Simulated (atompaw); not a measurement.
# Cobalt: generating and testing a PAW (atompaw) potential

Aim: build the potential from the settings below, then test how well it stands in for the atom: scattering, ghost states and the plane-wave cutoff that it needs.

Method: atompaw 4.2.0.5, PBEsol, scalar-relativistic.

## (1) Starting point

Typed settings, in words:

| Quantity | Value |
| --- | --- |
| element | cobalt (Co, Z = 27) |
| type | PAW |
| frozen core | [Ne] |
| valence charge | 17 |
| reference configuration | 3s2 3p6 3d7 4s2 4p0 |
| partial waves | 3s (bound): rc 1.15 bohr; 4s (bound): rc 1.55 bohr; 3p (bound): rc 0.85 bohr; 4p (bound, empty): rc 1.55 bohr; 3d (bound): rc 1.55 bohr; 3d channel at 0.9 Ry: rc 1.45 bohr |
| local potential | bessel scheme, radius 1.50 bohr |
| core correction | smooth core density matched at 1.15 bohr |
| augmentation charge | besselshape compensation charge, radius 1.30 bohr; PAW radius 1.55 bohr; waves and projectors: custom polynom2 7 10 vanderbiltortho |

## (2) The generation run

Contents of Co.input:

```
Co 27
GGA-PBESOL scalarrelativistic loggrid 1500 logderivrange -10 5 376
4 4 3 0 0 0
4 1 0
3 2 7
0 0 0
c
c
v
v
c
v
v
v
2
1.55 1.30 1.50 1.15
n
n
y
0.9
n
custom polynom2 7 10 vanderbiltortho besselshape
bessel
1.15
1.55
0.85
1.55
1.55
1.45
PWSCFOUT
UPFDX 0.0125d0 UPFXMIN -7.d0 UPFZMESH 27.d0
END
```

On the command line:

```console
$ atompaw < Co.input > Co.log
```

What the program wrote to the file Co (summary file):

```text
 Completed calculations for Co (AE)

 Exchange-correlation type: GGA, Perdew-Burke-Ernzerhof modified (PBEsol)

 Radial integration grid is logarithmic 
 r0 =   3.0804019E-04 h =   8.3170852E-03   n =      1500 rmax =   8.0000000E+01

 Scalar relativistic calculation

 AEatom converged in  45 iterations
   nz     =  27.00
   delta  =       7.607650715819E-17

 All Electron Orbital energies:         
  n  l      occupancy      energy
  1  0      2.0000000E+00 -5.5752797E+02
  2  0      2.0000000E+00 -6.6007278E+01
  3  0      2.0000000E+00 -7.5069798E+00
  4  0      2.0000000E+00 -4.0346409E-01
  2  1      6.0000000E+00 -5.6553823E+01
  3  1      6.0000000E+00 -4.8149336E+00
  4  1      0.0000000E+00 -9.1678306E-02
  3  2      7.0000000E+00 -6.0488207E-01

 Total energy
   Total                    :    -2783.80402018282439

 ---
 Completed calculations for Co (SC)

 Exchange-correlation type: GGA, Perdew-Burke-Ernzerhof modified (PBEsol)

 Radial integration grid is logarithmic 
 r0 =   3.0804019E-04 h =   8.3170852E-03   n =      1500 rmax =   8.0000000E+01

 Scalar relativistic calculation

 SCatom converged in   2 iterations
   nz     =  27.00
   delta  =       3.363088302535E-17

 Valence Electron Orbital energies:         
  n  l      occupancy      energy
   3  0      2.0000000E+00 -7.5069798E+00
   4  0      2.0000000E+00 -4.0346409E-01
   3  1      6.0000000E+00 -4.8149336E+00
   4  1      0.0000000E+00 -9.1678305E-02
   3  2      7.0000000E+00 -6.0488207E-01

 Total energy
   Total                    :    -2783.80402017786082
   Valence                  :     -373.59760328645370

 PAW parameters: 
       lmax =            2
         rc =    1.5519832377837766     
        irc =         1026
   rc_shape =    1.3032184718467983     
    rc_vloc =    1.5011906593202948     
    rc_core =    1.1503304702437327     
   Vloc: truncated form - Vps(r)=A.sin(qr)/r for r<rc
   Projector type: improved polynomial pseudization + Vanderbilt ortho.
   Bessel compensation charge shape zeroed at   1.3032E+00

 Number of basis functions     6
 No.   n  nodes  l      Energy         Cp coeff         Occ
  1    3    2    0   -0.7506980E+01 -0.4846935E-01  0.2000000E+01
  2    4    3    0   -0.4034641E+00  0.1416820E+02  0.2000000E+01
  3    3    1    1   -0.4814934E+01 -0.1079037E+00  0.6000000E+01
  4    4    2    1   -0.9167831E-01  0.3569553E+02  0.0000000E+00
  5    3    0    2   -0.6048821E+00 -0.6307401E+01  0.7000000E+01
  6  999    1    2    0.9000000E+00 -0.9378580E+00  0.0000000E+00

 Eigenvalues of overlap operator (in the basis of projectors):
    1        8.47974283E-01
    2        8.94500108E-01
    3        2.03475679E+00
    4        3.75468793E+01
    5        3.69472189E+03
    6        8.04604711E+05

 Orbital leakage outside PAW augmentation regions
   orb  is_core?  %out_of_sphere
   1 0    T          -0.00
   2 0    T           0.00
   3 0    F           1.60
   4 0    F          91.91
   2 1    T           0.00
   3 1    F           3.27
   4 1    F          97.73
   3 2    F          17.69

 Summary of PAW energies
   Total valence energy     :   -373.59808470183759
   Smooth energy            :    138.32651718059813
   One center               :   -511.92460188243575
   Smooth kinetic           :     75.52602700312883
   Vloc energy              :     36.39047985244797
   Smooth exch-corr         :    -13.91688483738578
   One-center xc            :   -102.16755047299647
```

It took 9.4 s on 1 thread of Intel Xeon 6975P-C, shared host.

Partial waves on a coarse radial grid (AE all-electron, PS pseudo):

| r (bohr) | 4s AE | 4s PS | 4p AE | 4p PS |
| --- | --- | --- | --- | --- |
| 0.060 | -0.0378 | -0.0266 | 0.0585 | -0.0005 |
| 0.119 | 0.1181 | -0.0516 | 0.1000 | -0.0021 |
| 0.179 | 0.1658 | -0.0749 | 0.0866 | -0.0045 |
| 0.238 | 0.1133 | -0.0946 | 0.0392 | -0.0075 |
| 0.298 | 0.0128 | -0.1106 | -0.0206 | -0.0109 |
| 0.358 | -0.0929 | -0.1218 | -0.0768 | -0.0143 |
| 0.417 | -0.1791 | -0.1276 | -0.1210 | -0.0173 |
| 0.477 | -0.2391 | -0.1277 | -0.1518 | -0.0197 |
| 0.537 | -0.2697 | -0.1218 | -0.1686 | -0.0210 |
| 0.596 | -0.2740 | -0.1102 | -0.1727 | -0.0210 |
| 0.656 | -0.2567 | -0.0925 | -0.1666 | -0.0194 |
| 0.715 | -0.2233 | -0.0695 | -0.1525 | -0.0158 |
| 0.775 | -0.1775 | -0.0411 | -0.1320 | -0.0101 |
| 0.835 | -0.1237 | -0.0079 | -0.1070 | -0.0019 |
| 0.894 | -0.0662 | 0.0285 | -0.0795 | 0.0085 |
| 0.954 | -0.0056 | 0.0686 | -0.0496 | 0.0216 |
| 1.013 | 0.0541 | 0.1103 | -0.0193 | 0.0367 |
| 1.073 | 0.1137 | 0.1542 | 0.0120 | 0.0543 |
| 1.133 | 0.1710 | 0.1987 | 0.0431 | 0.0736 |
| 1.192 | 0.2244 | 0.2422 | 0.0730 | 0.0940 |
| 1.252 | 0.2754 | 0.2858 | 0.1028 | 0.1158 |
| 1.312 | 0.3227 | 0.3279 | 0.1314 | 0.1385 |
| 1.371 | 0.3655 | 0.3676 | 0.1585 | 0.1616 |
| 1.431 | 0.4052 | 0.4057 | 0.1849 | 0.1857 |
| 1.490 | 0.4405 | 0.4406 | 0.2095 | 0.2096 |
| 1.550 | 0.4729 | 0.4729 | 0.2333 | 0.2333 |

## (3) Scattering by logarithmic derivatives

Taken from the files of the generation run. The phase is arctan(r·u′/u) with u = r·R, unwrapped, with energies in Ry. A pole is an energy at which the radial function vanishes at the test radius. The pseudo phase is shifted by a multiple of π to meet the all-electron one at the reference energy. Levels narrower than the energy grid can be missing from the poles. The last column is the largest difference on the grid between −1 and +1 Ry.

| channel | radius (bohr) | reference (Ry) | poles AE | poles PS | window around the reference with phases within 0.05 rad (Ry) | largest difference near zero (rad) |
| --- | --- | --- | --- | --- | --- | --- |
| s | 1.55 | -0.40 | -7.12 | -7.12 | the whole range | 0.000 |
| p | 1.55 | -0.09 | -4.25 | -4.26 | below 2.5 | 0.001 |
| d | 1.55 | -0.60 | 0.40 | 0.40 | below 4.1 | 0.001 |

Phases (rad) along the scan:

| E (Ry) | p AE | p PS | s AE | s PS |
| --- | --- | --- | --- | --- |
| -10.00 | 1.335 | 1.330 | 1.291 | 1.291 |
| -9.52 | 1.325 | 1.321 | 1.264 | 1.264 |
| -9.04 | 1.314 | 1.309 | 1.220 | 1.220 |
| -8.56 | 1.300 | 1.295 | 1.126 | 1.126 |
| -8.08 | 1.283 | 1.278 | 0.764 | 0.764 |
| -7.60 | 1.261 | 1.256 | -1.143 | -1.143 |
| -7.12 | 1.230 | 1.224 | -1.570 | -1.570 |
| -6.64 | 1.182 | 1.175 | -1.674 | -1.674 |
| -6.16 | 1.092 | 1.085 | -1.724 | -1.724 |
| -5.68 | 0.860 | 0.851 | -1.757 | -1.757 |
| -5.20 | -0.243 | -0.251 | -1.782 | -1.783 |
| -4.72 | -1.341 | -1.341 | -1.805 | -1.805 |
| -4.24 | -1.575 | -1.576 | -1.827 | -1.827 |
| -3.76 | -1.668 | -1.669 | -1.849 | -1.849 |
| -3.28 | -1.722 | -1.724 | -1.872 | -1.872 |
| -2.80 | -1.761 | -1.762 | -1.897 | -1.897 |
| -2.32 | -1.793 | -1.795 | -1.926 | -1.926 |
| -1.84 | -1.823 | -1.824 | -1.960 | -1.960 |
| -1.36 | -1.853 | -1.854 | -2.000 | -2.000 |
| -0.88 | -1.885 | -1.885 | -2.050 | -2.050 |
| -0.40 | -1.919 | -1.919 | -2.113 | -2.113 |
| 0.08 | -1.960 | -1.960 | -2.196 | -2.196 |
| 0.56 | -2.008 | -2.008 | -2.307 | -2.307 |
| 1.04 | -2.068 | -2.070 | -2.463 | -2.464 |
| 1.52 | -2.145 | -2.153 | -2.684 | -2.685 |
| 2.00 | -2.249 | -2.268 | -2.984 | -2.986 |
| 2.48 | -2.394 | -2.440 | -3.336 | -3.339 |
| 2.96 | -2.600 | -2.705 | -3.668 | -3.672 |
| 3.44 | -2.889 | -3.095 | -3.926 | -3.930 |
| 3.92 | -3.247 | -3.548 | -4.110 | -4.114 |
| 4.40 | -3.602 | -3.920 | -4.240 | -4.244 |
| 4.88 | -3.883 | -4.170 | -4.335 | -4.339 |

## (4) Plane-wave convergence, by spherical Bessel functions

A separate test, outside the generator: the pseudo-atom's Hamiltonian at the reference potential is diagonalised in spherical Bessel functions j_l(qr) that vanish at 20 bohr, with q² up to the cutoff.

Even at 400 Ry an occupied level stays 1065 mRy from its reference, so no cutoffs are read. The ghost test is not conclusive.

## (5) Results

| quantity | value |
| --- | --- |
| cutoffs | not determined |
| bound ghosts | not determined |
| largest phase difference near zero energy, channels read | 0.001 rad |
| lowest eigenvalue of the overlap (Bessel basis) | 0.591 (p) |
| share of valence orbitals outside the PAW sphere | 3s 2 %, 4s 92 %, 3p 3 %, 4p 98 %, 3d 18 % |
| UPF file | written |

**Reading.** Even at 400 Ry an occupied level stays 1065 mRy from its reference, so no cutoffs are read. Ghosts could not be judged. Near zero energy the phases of the channels with partial waves agree within 0.001 rad.
